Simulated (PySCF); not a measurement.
# C3H7FOSi: NMR shifts at several levels of theory, part 2 of 2

PySCF 2.14.0. Atoms count from 0. Earlier steps stand in the parts before.

## 8. NMR shieldings: PBE0/cc-pVTZ

The job: settings as JSON, then the geometry in Å.

```
{"job": {"kind": "nmr", "xc": "PBE0", "basis": "cc-pVTZ", "pop": true}, "charge": 0, "multiplicity": 1}
C     -0.547086    -1.254033     0.545570
C     -0.187139    -0.359455    -0.377750
C     -0.471500    -0.508054    -1.842128
F     -1.133391    -1.667495    -2.115014
O      0.473513     0.800701    -0.157259
Si     0.872411     1.447859     1.345573
H     -0.323474    -1.121123     1.606572
H     -1.078738    -2.152072     0.233322
H     -1.076992     0.352173    -2.179576
H      0.482317    -0.484711    -2.398970
H     -0.365509     1.663629     2.149974
H      1.542494     2.737830     1.040648
H      1.794002     0.533673     2.081055
```

Method: GIAO PBE0/cc-pVTZ NMR shielding, non-relativistic, gas phase.

Output:

```text
coarse grid: 11400 points
cycle   1  E = -582.6683993241  dE =  6.090e-01  |g| = 7.438e-01  |ddm| = 6.786e+00
cycle   2  E = -582.5637695349  dE =  1.046e-01  |g| = 1.089e+00  |ddm| = 2.194e+00
cycle   3  E = -582.7619273598  dE = -1.982e-01  |g| = 9.119e-02  |ddm| = 1.309e+00
cycle   4  E = -582.7630080441  dE = -1.081e-03  |g| = 5.231e-02  |ddm| = 1.763e-01
cycle   5  E = -582.7635640580  dE = -5.560e-04  |g| = 1.667e-02  |ddm| = 8.304e-02
cycle   6  E = -582.7636219881  dE = -5.793e-05  |g| = 4.207e-03  |ddm| = 2.515e-02
cycle   7  E = -582.7636259688  dE = -3.981e-06  |g| = 4.047e-04  |ddm| = 6.179e-03
final grid: 105968 points
cycle   8  E = -582.7613467470  dE = -5.915e-05  |g| = 9.029e-03  |ddm| = 9.013e-02
cycle   9  E = -582.7613294435  dE =  1.730e-05  |g| = 1.343e-02  |ddm| = 2.647e-02
cycle  10  E = -582.7613611410  dE = -3.170e-05  |g| = 1.342e-03  |ddm| = 1.553e-02
cycle  11  E = -582.7613614801  dE = -3.391e-07  |g| = 4.914e-04  |ddm| = 2.331e-03
cycle  12  E = -582.7613615243  dE = -4.421e-08  |g| = 1.595e-04  |ddm| = 7.108e-04
cycle  13  E = -582.7613615293  dE = -4.998e-09  |g| = 3.077e-05  |ddm| = 2.539e-04
cycle  14  E = -582.7613615295  dE = -2.175e-10  |g| = 6.823e-06  |ddm| = 5.226e-05
converged SCF energy = -582.7613615295

GIAO shielding tensors (ppm)
atom      isotropic    diamagn.    paramagn.     s11        s22        s33       span
  0 C      101.630     257.758    -156.128     11.934    117.086    175.871    163.936
  1 C       23.204     251.601    -228.396    -87.831     55.216    102.228    190.059
  2 C      105.271     236.736    -131.465     78.078     80.483    157.253     79.174
  3 F      426.756     465.663     -38.908    403.789    408.683    467.795     64.006
  4 O      237.953     384.025    -146.072    153.894    241.891    318.074    164.180
  5 Si     391.408     885.677    -494.269    349.682    355.917    468.626    118.944
  6 H       26.990      33.798      -6.808     24.826     25.271     30.873      6.047
  7 H       26.619      31.656      -5.036     24.080     26.061     29.717      5.636
  8 H       26.747      28.530      -1.783     23.072     27.389     29.780      6.708
  9 H       26.719      28.422      -1.702     23.042     27.364     29.752      6.710
 10 H       26.271      29.966      -3.695     23.599     24.498     30.715      7.116
 11 H       26.446      28.834      -2.388     23.300     24.964     31.073      7.773
 12 H       26.188      29.934      -3.746     23.418     24.485     30.662      7.244
```

It took 35 s on 1 thread of Arm Neoverse V2, shared host; peak memory 0.99 GiB.

In short: δ C1 164.1, C0 85.7, C2 82.0, F3 -244.2, H10 4.99, H7 4.67 ppm (means over like atoms).

## 9. NMR shieldings: PBE0/aug-cc-pVDZ

Same as in step 8 but for these lines:

```diff
@@ -1,2 +1,2 @@
-{"job": {"kind": "nmr", "xc": "PBE0", "basis": "cc-pVTZ", "pop": true}, "charge": 0, "multiplicity": 1}
+{"job": {"kind": "nmr", "xc": "PBE0", "basis": "aug-cc-pVDZ", "pop": true}, "charge": 0, "multiplicity": 1}
 C     -0.547086    -1.254033     0.545570
```

With the program's defaults for keys left out, this is: GIAO PBE0/aug-cc-pVDZ NMR shielding, non-relativistic, gas phase.

Output:

```text
coarse grid: 11400 points
cycle   1  E = -582.5756207895  dE =  6.496e-01  |g| = 6.807e-01  |ddm| = 9.635e+00
cycle   2  E = -582.4774755241  dE =  9.815e-02  |g| = 1.004e+00  |ddm| = 2.677e+00
cycle   3  E = -582.6618154365  dE = -1.843e-01  |g| = 8.503e-02  |ddm| = 1.446e+00
cycle   4  E = -582.6628399124  dE = -1.024e-03  |g| = 4.874e-02  |ddm| = 2.508e-01
cycle   5  E = -582.6633698817  dE = -5.300e-04  |g| = 1.463e-02  |ddm| = 1.163e-01
cycle   6  E = -582.6634177134  dE = -4.783e-05  |g| = 3.518e-03  |ddm| = 3.245e-02
cycle   7  E = -582.6634206872  dE = -2.974e-06  |g| = 3.733e-04  |ddm| = 8.298e-03
final grid: 105968 points
cycle   8  E = -582.6734447863  dE = -2.446e-05  |g| = 8.234e-03  |ddm| = 1.935e-01
cycle   9  E = -582.6734303472  dE =  1.444e-05  |g| = 1.213e-02  |ddm| = 4.099e-02
cycle  10  E = -582.6734587158  dE = -2.837e-05  |g| = 1.200e-03  |ddm| = 1.974e-02
cycle  11  E = -582.6734590327  dE = -3.169e-07  |g| = 3.493e-04  |ddm| = 2.860e-03
cycle  12  E = -582.6734590551  dE = -2.237e-08  |g| = 1.282e-04  |ddm| = 7.219e-04
cycle  13  E = -582.6734590585  dE = -3.403e-09  |g| = 2.547e-05  |ddm| = 2.991e-04
cycle  14  E = -582.6734590587  dE = -1.652e-10  |g| = 6.189e-06  |ddm| = 8.421e-05
converged SCF energy = -582.6734590587

GIAO shielding tensors (ppm)
atom      isotropic    diamagn.    paramagn.     s11        s22        s33       span
  0 C      112.681     222.027    -109.346     29.633    124.895    183.515    153.881
  1 C       37.375     208.039    -170.664    -65.829     64.852    113.102    178.931
  2 C      117.049     240.230    -123.181     88.990     93.057    169.100     80.110
  3 F      427.517     478.564     -51.048    396.804    417.070    468.676     71.871
  4 O      250.178     382.733    -132.555    170.384    257.044    323.105    152.722
  5 Si     444.393     888.244    -443.851    402.110    411.056    520.014    117.904
  6 H       27.125      36.829      -9.704     25.039     25.391     30.943      5.904
  7 H       26.653      36.565      -9.913     24.202     26.090     29.666      5.464
  8 H       26.699      29.070      -2.371     22.979     27.343     29.775      6.797
  9 H       26.672      29.271      -2.600     22.947     27.314     29.753      6.806
 10 H       26.224      28.565      -2.340     23.343     24.510     30.820      7.478
 11 H       26.369      26.921      -0.552     22.971     24.922     31.213      8.241
 12 H       26.141      28.809      -2.668     23.179     24.481     30.764      7.585
```

It took 22 s on 1 thread of Arm Neoverse V2, shared host; peak memory 0.92 GiB.

In short: δ C1 157.7, C0 82.4, C2 78.1, F3 -233.4, H10 5.15, H7 4.74 ppm (means over like atoms).

## 10. NMR shieldings: PBE0/IGLO-III

Same as in step 9 but for these lines:

```diff
@@ -1,2 +1,2 @@
-{"job": {"kind": "nmr", "xc": "PBE0", "basis": "aug-cc-pVDZ", "pop": true}, "charge": 0, "multiplicity": 1}
+{"job": {"kind": "nmr", "xc": "PBE0", "basis": "IGLO-III", "pop": true}, "charge": 0, "multiplicity": 1}
 C     -0.547086    -1.254033     0.545570
```

Method: GIAO PBE0/IGLO-III NMR shielding, non-relativistic, gas phase.

Output:

```text
coarse grid: 11400 points
cycle   1  E = -582.6741555600  dE =  5.956e-01  |g| = 7.551e-01  |ddm| = 2.453e+00
cycle   2  E = -582.5632584474  dE =  1.109e-01  |g| = 1.110e+00  |ddm| = 8.882e-01
cycle   3  E = -582.7681750492  dE = -2.049e-01  |g| = 9.617e-02  |ddm| = 5.707e-01
cycle   4  E = -582.7692372787  dE = -1.062e-03  |g| = 5.662e-02  |ddm| = 6.591e-02
cycle   5  E = -582.7698993950  dE = -6.621e-04  |g| = 1.760e-02  |ddm| = 3.274e-02
cycle   6  E = -582.7699618823  dE = -6.249e-05  |g| = 4.466e-03  |ddm| = 1.010e-02
cycle   7  E = -582.7699663730  dE = -4.491e-06  |g| = 4.742e-04  |ddm| = 2.596e-03
final grid: 105968 points
cycle   8  E = -582.7781597335  dE = -9.128e-05  |g| = 8.421e-03  |ddm| = 5.171e-02
cycle   9  E = -582.7781464824  dE =  1.325e-05  |g| = 1.200e-02  |ddm| = 8.378e-03
cycle  10  E = -582.7781721028  dE = -2.562e-05  |g| = 1.403e-03  |ddm| = 4.925e-03
cycle  11  E = -582.7781724246  dE = -3.218e-07  |g| = 5.816e-04  |ddm| = 1.014e-03
cycle  12  E = -582.7781724891  dE = -6.456e-08  |g| = 2.083e-04  |ddm| = 3.338e-04
cycle  13  E = -582.7781724972  dE = -8.014e-09  |g| = 3.861e-05  |ddm| = 1.104e-04
cycle  14  E = -582.7781724975  dE = -3.425e-10  |g| = 6.513e-06  |ddm| = 2.412e-05
converged SCF energy = -582.7781724975

GIAO shielding tensors (ppm)
atom      isotropic    diamagn.    paramagn.     s11        s22        s33       span
  0 C       95.499     259.664    -164.165      3.579    110.574    172.343    168.764
  1 C       14.614     253.346    -238.733   -100.114     47.743     96.211    196.325
  2 C       99.919     245.769    -145.850     71.824     74.404    153.529     81.705
  3 F      423.927     459.692     -35.765    389.951    412.037    469.792     79.842
  4 O      231.836     388.020    -156.184    148.551    234.807    312.149    163.598
  5 Si     384.634     890.808    -506.174    344.530    352.232    457.140    112.610
  6 H       27.065      33.204      -6.139     25.011     25.349     30.836      5.825
  7 H       26.706      31.201      -4.495     24.212     26.170     29.737      5.525
  8 H       26.723      28.685      -1.962     23.017     27.376     29.775      6.758
  9 H       26.699      28.399      -1.700     22.988     27.350     29.761      6.773
 10 H       26.224      29.451      -3.228     23.596     24.496     30.579      6.983
 11 H       26.393      28.868      -2.475     23.262     24.963     30.955      7.693
 12 H       26.149      29.424      -3.275     23.408     24.500     30.538      7.130
```

Run time: 34 s. Hardware: 1 thread of Arm Neoverse V2, shared host; peak memory 1 GiB.

Key values: δ C1 169.2, C0 88.3, C2 83.9, F3 -249.3, H10 5.12, H7 4.67 ppm (means over like atoms).

## 11. Nuclear shieldings: PBE0/pcSseg-0

Same as in step 10 but for these lines:

```diff
@@ -1,2 +1,2 @@
-{"job": {"kind": "nmr", "xc": "PBE0", "basis": "IGLO-III", "pop": true}, "charge": 0, "multiplicity": 1}
+{"job": {"kind": "nmr", "xc": "PBE0", "basis": "pcSseg-0", "pop": true}, "charge": 0, "multiplicity": 1}
 C     -0.547086    -1.254033     0.545570
```

Level: GIAO PBE0/pcSseg-0 NMR shielding, non-relativistic, gas phase.

Output:

```text
coarse grid: 11400 points
cycle   1  E = -581.5398268776  dE =  6.086e-01  |g| = 6.743e-01  |ddm| = 3.546e+00
cycle   2  E = -581.4604549389  dE =  7.937e-02  |g| = 9.652e-01  |ddm| = 1.562e+00
cycle   3  E = -581.6261478834  dE = -1.657e-01  |g| = 6.094e-02  |ddm| = 9.090e-01
cycle   4  E = -581.6267100401  dE = -5.622e-04  |g| = 3.786e-02  |ddm| = 1.050e-01
cycle   5  E = -581.6269864580  dE = -2.764e-04  |g| = 1.316e-02  |ddm| = 4.907e-02
cycle   6  E = -581.6270279023  dE = -4.144e-05  |g| = 1.655e-03  |ddm| = 1.608e-02
cycle   7  E = -581.6270285253  dE = -6.230e-07  |g| = 5.818e-04  |ddm| = 2.538e-03
final grid: 105968 points
cycle   8  E = -581.6090122398  dE = -1.691e-05  |g| = 3.957e-03  |ddm| = 1.770e-02
cycle   9  E = -581.6090107984  dE =  1.441e-06  |g| = 4.896e-03  |ddm| = 8.476e-03
cycle  10  E = -581.6090156234  dE = -4.825e-06  |g| = 8.001e-04  |ddm| = 4.852e-03
cycle  11  E = -581.6090157433  dE = -1.199e-07  |g| = 1.442e-04  |ddm| = 9.507e-04
cycle  12  E = -581.6090157467  dE = -3.367e-09  |g| = 8.538e-05  |ddm| = 2.318e-04
cycle  13  E = -581.6090157484  dE = -1.714e-09  |g| = 1.083e-05  |ddm| = 1.019e-04
cycle  14  E = -581.6090157484  dE = -3.956e-11  |g| = 2.219e-06  |ddm| = 1.927e-05
converged SCF energy = -581.6090157484

GIAO shielding tensors (ppm)
atom      isotropic    diamagn.    paramagn.     s11        s22        s33       span
  0 C       96.368     257.262    -160.894      3.411    109.305    176.389    172.978
  1 C       22.381     258.853    -236.472    -89.224     53.541    102.825    192.048
  2 C      106.222     244.892    -138.669     75.338     82.554    160.776     85.438
  3 F      454.522     469.572     -15.050    418.150    432.477    512.938     94.788
  4 O      263.102     405.864    -142.763    129.428    280.027    379.850    250.421
  5 Si     409.516     878.243    -468.727    352.460    360.033    516.057    163.597
  6 H       28.577      31.213      -2.636     26.063     26.721     32.946      6.883
  7 H       28.119      29.934      -1.815     25.462     28.141     30.753      5.291
  8 H       27.653      27.701      -0.047     23.025     29.049     30.885      7.860
  9 H       27.595      27.653      -0.058     22.960     28.986     30.839      7.878
 10 H       27.428      29.285      -1.857     23.820     25.944     32.521      8.701
 11 H       27.531      29.254      -1.722     23.442     26.209     32.943      9.501
 12 H       27.332      29.305      -1.973     23.719     25.788     32.489      8.770
```

Wall time 5.1 s (1 thread of Arm Neoverse V2, shared host); peak memory 0.48 GiB.

In short: δ C1 171.1, C0 97.1, C2 87.3, F3 -276.2, H10 5.40, H8 5.21 ppm (means over like atoms).

## 12. Shielding tensors: PBE0/pcSseg-2

Same as in step 11 but for these lines:

```diff
@@ -1,2 +1,2 @@
-{"job": {"kind": "nmr", "xc": "PBE0", "basis": "pcSseg-0", "pop": true}, "charge": 0, "multiplicity": 1}
+{"job": {"kind": "nmr", "xc": "PBE0", "basis": "pcSseg-2", "pop": true}, "charge": 0, "multiplicity": 1}
 C     -0.547086    -1.254033     0.545570
```

Level: GIAO PBE0/pcSseg-2 NMR shielding, non-relativistic, gas phase.

Output:

```text
coarse grid: 11400 points
cycle   1  E = -582.6805197181  dE =  6.001e-01  |g| = 7.498e-01  |ddm| = 2.474e+00
cycle   2  E = -582.5724285649  dE =  1.081e-01  |g| = 1.093e+00  |ddm| = 1.091e+00
cycle   3  E = -582.7750108403  dE = -2.026e-01  |g| = 9.581e-02  |ddm| = 7.127e-01
cycle   4  E = -582.7761917928  dE = -1.181e-03  |g| = 5.206e-02  |ddm| = 8.264e-02
cycle   5  E = -582.7767553448  dE = -5.636e-04  |g| = 1.706e-02  |ddm| = 4.228e-02
cycle   6  E = -582.7768147950  dE = -5.945e-05  |g| = 4.542e-03  |ddm| = 1.344e-02
cycle   7  E = -582.7768194313  dE = -4.636e-06  |g| = 4.145e-04  |ddm| = 3.682e-03
final grid: 105968 points
cycle   8  E = -582.7789137954  dE = -8.248e-05  |g| = 8.073e-03  |ddm| = 4.348e-02
cycle   9  E = -582.7789008695  dE =  1.293e-05  |g| = 1.176e-02  |ddm| = 1.026e-02
cycle  10  E = -582.7789260868  dE = -2.522e-05  |g| = 1.277e-03  |ddm| = 6.237e-03
cycle  11  E = -582.7789263826  dE = -2.958e-07  |g| = 4.960e-04  |ddm| = 1.269e-03
cycle  12  E = -582.7789264287  dE = -4.609e-08  |g| = 1.790e-04  |ddm| = 3.750e-04
cycle  13  E = -582.7789264348  dE = -6.116e-09  |g| = 3.430e-05  |ddm| = 1.256e-04
cycle  14  E = -582.7789264350  dE = -2.561e-10  |g| = 5.801e-06  |ddm| = 3.067e-05
converged SCF energy = -582.7789264350

GIAO shielding tensors (ppm)
atom      isotropic    diamagn.    paramagn.     s11        s22        s33       span
  0 C       94.938     258.287    -163.349      2.354    110.131    172.328    169.974
  1 C       13.481     252.847    -239.366   -101.929     46.088     96.283    198.212
  2 C       99.340     235.957    -136.617     71.011     73.654    153.355     82.345
  3 F      425.374     464.527     -39.153    393.593    412.381    470.148     76.555
  4 O      232.108     394.130    -162.022    148.486    234.185    313.653    165.168
  5 Si     379.026     877.936    -498.910    337.934    345.482    453.661    115.727
  6 H       26.912      33.261      -6.349     24.835     25.141     30.761      5.926
  7 H       26.519      31.067      -4.548     23.981     25.972     29.603      5.622
  8 H       26.637      28.194      -1.556     22.946     27.279     29.687      6.741
  9 H       26.607      28.029      -1.422     22.916     27.250     29.654      6.738
 10 H       26.223      29.333      -3.110     23.598     24.473     30.598      7.000
 11 H       26.364      28.632      -2.268     23.302     24.844     30.948      7.646
 12 H       26.150      29.301      -3.151     23.421     24.474     30.555      7.134
```

Wall time 44 s (1 thread of Arm Neoverse V2, shared host); peak memory 1.4 GiB.

This run: δ C1 170.6, C0 89.2, C2 84.8, F3 -249.6, H10 5.00, H7 4.73 ppm (means over like atoms).

## 13. Run by run: NMR shifts

Shifts (ppm) of some atoms, chosen among heavy atoms and hydrogens apart, means over like atoms, with basis size and wall time:

```tsv
run	C1	C0	H10	H8	F3	O4	Si5	functions	time
PBE0/6-31G*	149.2	83.7	5.25	4.57	-237.4	71.2	-5.5	102	7.5 s
PBE0/6-311+G(2d,p)	163.8	85.1	5.21	4.66	-249.1	91.2	-36.6	212	20 s
PBE0/def2-SVP	154.9	84.5	4.91	4.37	-225.1	91.0	-39.8	123	8.8 s
PBE0/def2-TZVP	165.9	86.0	5.21	4.59	-247.5	99.3	-38.2	234	24 s
PBE0/cc-pVDZ	157.1	84.8	4.87	4.50	-232.8	89.9	-28.8	123	10 s
PBE0/cc-pVTZ	164.1	85.7	4.99	4.56	-244.2	96.9	-31.4	282	35 s
PBE0/aug-cc-pVDZ	157.7	82.4	5.15	4.71	-233.4	85.7	-27.7	205	22 s
PBE0/IGLO-III	169.2	88.3	5.12	4.66	-249.3	95.4	-39.3	289	34 s
PBE0/pcSseg-0	171.1	97.1	5.40	5.21	-276.2	74.8	-61.0	72	5.1 s
PBE0/pcSseg-2	170.6	89.2	5.00	4.62	-249.6	96.0	-37.7	321	44 s
```

## 14. Results

The summary covers parts 1 to 2.

```
                                                            quantity                       value
                                                         point group                          C1
                                rotational constants (main isotopes)        8.56, 1.36, 1.20 GHz
                                ¹³C shifts against TMS (PBE0/6-31G*)       149.2, 83.7, 77.1 ppm
¹H shifts against TMS (PBE0/6-31G*, means over atoms taken as alike)  5.25, 4.57, 4.28, 4.19 ppm
                              ¹⁹F shifts against CFCl3 (PBE0/6-31G*)                  -237.4 ppm
                                ¹⁷O shifts against H2O (PBE0/6-31G*)                    71.2 ppm
                               ²⁹Si shifts against TMS (PBE0/6-31G*)                    -5.5 ppm
                                           range of the shift of Si5           -61.0 to -5.5 ppm
```

**Reading.** Single values in the summary come from the first run of each kind that ended normally (PBE0/6-31G*), which need not be the best level. Relaxing lowered the energy by 0.324 eV in 29 steps; the close pair that moved most is O4–Si5, from 1.633 to 1.684 Å. No frequency check was run at this level, so the end point may be a saddle. At PBE0/6-31G*: The largest span, 169 ppm, is at C1, where the paramagnetic term is -202 ppm. In ppm, Si5 moves most: its shift spreads over 55.5 ppm, from -61.0 (PBE0/pcSseg-0) to -5.5 (PBE0/6-31G*). Most of that comes from the computed reference, not from the atom's own shielding.
